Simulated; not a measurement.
This script for a short molecular-dynamics run of AlCl2H3Si, SMILES [SiH3][Al]([Cl])[Cl] with the program, Python API holds a mistake.

Script `md_alcl2h3si.py`:
```python
"""A short Born-Oppenheimer trajectory of AlCl2H3Si."""

import dft
import numpy as np

geometry_ang = [
    ("Si", [-0.3866, 0.9475, -0.2547]),
    ("Al", [0.4638, -1.119, 0.2881]),
    ("Cl", [2.3418, -1.2417, 1.3857]),
    ("Cl", [-0.5209, -2.9516, -0.3056]),
    ("H", [-1.6951, 0.7982, -1.0152]),
    ("H", [-0.688, 1.7712, 0.9636]),
    ("H", [0.5462, 1.7274, -1.1076]),
]
geometry = dft.Crystal.molecule()
for symbol, xyz in geometry_ang:
    geometry = geometry.atom(symbol, xyz)

base = (
    geometry
    .basis(gaussian="def2-SVP")
    .functional("pbe0")
    .md("nvt_nose_hoover", timestep=1.0, steps=40, temperature=200, initial_velocities="maxwell_boltzmann", seed=19, thermostat_time=50)
)
frames = []
base.session().plan().execute(on_event=lambda e: frames.append(e["data"]) if e["event"] == "md_step" else None)
print("t (fs)   E_pot (eV)      E_kin (eV)   T (K)   d(0-1) (A)")
for f in frames[::1]:
    xyz = np.array(f["positions_ang"])
    print(f"{f['time_fs']:6.2f} {f['lagrangian_ev']:14.5f} {f['e_kin_ev']:10.5f} {f['temperature_k']:8.1f} {np.linalg.norm(xyz[0] - xyz[1]):9.4f}")
kept = np.array([f["conserved_ev"] for f in frames])
print(f"conserved energy moves by at most {1000 * np.ptp(kept):.3f} meV")
```

Running `python md_alcl2h3si.py` prints:
```text
Traceback (most recent call last):
  File "md_alcl2h3si.py", line 21, in <module>
    .basis(gaussian="def2-SVP")
     ^^^^^
AttributeError: 'Crystal' object has no attribute 'basis'
```

What is wrong, and how is it mended?

The fault: settings are called on the crystal, without .calculation(). Mended:

```diff
--- before
+++ after
@@ -19,3 +19,3 @@
 base = (
-    geometry
+    geometry.calculation()
     .basis(gaussian="def2-SVP")
```

The mended script runs so:

`python md_alcl2h3si.py` gives:
```text
t (fs)   E_pot (eV)      E_kin (eV)   T (K)   d(0-1) (A)
  0.00   -39545.17741    0.12926    200.0    2.2996
  1.00   -39545.14889    0.10178    157.5    2.2985
  2.00   -39545.11751    0.07139    110.5    2.2988
  3.00   -39545.09836    0.05285     81.8    2.3008
  4.00   -39545.10052    0.05509     85.2    2.3044
  5.00   -39545.12445    0.07858    121.6    2.3095
  6.00   -39545.16150    0.11478    177.6    2.3162
  7.00   -39545.19617    0.14862    229.9    2.3243
  8.00   -39545.21287    0.16519    255.6    2.3337
  9.00   -39545.20710    0.16056    248.4    2.3441
 10.00   -39545.19377    0.14916    230.8    2.3555
 11.00   -39545.19883    0.15521    240.2    2.3676
 12.00   -39545.23402    0.18947    293.2    2.3802
 13.00   -39545.28302    0.23681    366.4    2.3932
 14.00   -39545.31811    0.27102    419.3    2.4065
 15.00   -39545.32431    0.27737    429.2    2.4201
 16.00   -39545.30566    0.25925    401.1    2.4338
 17.00   -39545.27670    0.23065    356.9    2.4476
 18.00   -39545.25256    0.20641    319.4    2.4613
 19.00   -39545.24271    0.19588    303.1    2.4747
 20.00   -39545.24802    0.19983    309.2    2.4878
 21.00   -39545.26017    0.21003    325.0    2.5004
 22.00   -39545.26412    0.21188    327.8    2.5124
 23.00   -39545.24561    0.19196    297.0    2.5235
 24.00   -39545.20307    0.14951    231.3    2.5337
 25.00   -39545.15554    0.10308    159.5    2.5427
 26.00   -39545.13177    0.07951    123.0    2.5505
 27.00   -39545.14301    0.08903    137.7    2.5570
 28.00   -39545.17136    0.11500    177.9    2.5621
 29.00   -39545.18965    0.13185    204.0    2.5659
 30.00   -39545.18545    0.12739    197.1    2.5685
 31.00   -39545.16492    0.10717    165.8    2.5699
 32.00   -39545.14305    0.08562    132.5    2.5702
 33.00   -39545.13364    0.07620    117.9    2.5695
 34.00   -39545.14373    0.08573    132.6    2.5678
 35.00   -39545.17148    0.11231    173.8    2.5652
 36.00   -39545.20659    0.14571    225.5    2.5617
 37.00   -39545.23340    0.17071    264.1    2.5574
 38.00   -39545.23814    0.17425    269.6    2.5522
 39.00   -39545.21936    0.15550    240.6    2.5462
 40.00   -39545.19405    0.13095    202.6    2.5393
conserved energy moves by at most 4.042 meV
```

Total energies depend on the basis set; only differences at equal settings carry meaning. The trajectory is only some femtoseconds long, so its temperature is not equilibrated; where the script doesn't relax first, it starts from a rough generated geometry. The temperature counts the internal degrees of freedom alone. With hydrogen a step over 0.5 fs is long. Hardware and time: 96 s on 1 thread of Intel(R) Xeon(R) 6975P-C (Granite Rapids), on a shared host, peak memory 0.26 GiB.

(Lines on the test bed's own set-up are left out of the output.)
